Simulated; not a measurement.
Runs of the program on PtSe. Symmetry: Fm-3m, No. 225, cubic system. Conventional cell: a = 5.597 Å, b = 5.597 Å, c = 5.597 Å, α = 90.00°, β = 90.00°, γ = 90.00°. Pt (site symmetry m-3m) is surrounded by 6 Se at 2.80 Å. Se (site symmetry m-3m) has 6 Pt at 2.80 Å as nearest neighbours. The cell comes from a database or a generator and needn't be the stable form of this composition.

| task | level | spin | cell | gap on the mesh (eV) | pressure (GPa) | relaxed volume (Å³/atom) |
| --- | --- | --- | --- | --- | --- | --- |
| single point | PBE0 | SOC, no magnetisation | as given | none | (b) | - |
| relaxation of cell and atoms | PBEsol0 | off | relaxed | none | 0.0 | 17.82 |
| relaxation of cell and atoms | PBE0 | off | relaxed | none | 0.0 | (a) |
| single point | PBEsol0 | off | as given | none | -19.2 | - |
| single point | PBE0 | off | as given | none | -16.0 | - |

Alike in all rows: potentials or basis built-in PAW; k mesh 4 × 4 × 4; cutoff (eV) 420; smearing fermi-dirac 0.05 eV; the mesh is coarse, so values aren't converged.

Task: Estimate the missing entries.

Result: (a) 18.35; (b) -17.1.

Caveats: all runs use coarse meshes; the PAW data sets come from PBE, with cores solved anew for the run's functional, which leaves a small shift of forces and pressure; so large a pressure means that the cell lies far from this level's equilibrium, or that cutoff or potentials fall short (some runs); the thresholds are loose for stress (some runs); the volume moved by over 15 % (some runs); the plane-wave basis is chosen anew once the cell has moved, so the energies of steps on either side of that aren't comparable (some runs).

A k mesh can miss the band edges, and rows without SOC leave out spin-orbit coupling on Pt, Se.

A gap of «none» marks a metal or a gap under the smearing width.

Wall-clock times with 2 atoms in the input: PBE0 single point, 8.9 s; PBEsol0 single point, 19 s; PBE0 cell relaxation, 33 s; PBEsol0 cell relaxation, 79 s; PBE0 single point with spin-orbit coupling, 2.1 min. They ran on 2 threads of Arm Neoverse V2 or Intel Xeon Platinum 8259CL (Skylake/Cascade Lake). Launch command: `dft run input.yaml --threads 2 --pin off --max-ram 5632MiB --backend cpu --events-out ev --progress --plain --runs-dir out`. Each time covers all that its run computed. The hosts were shared, and the program was a development build.
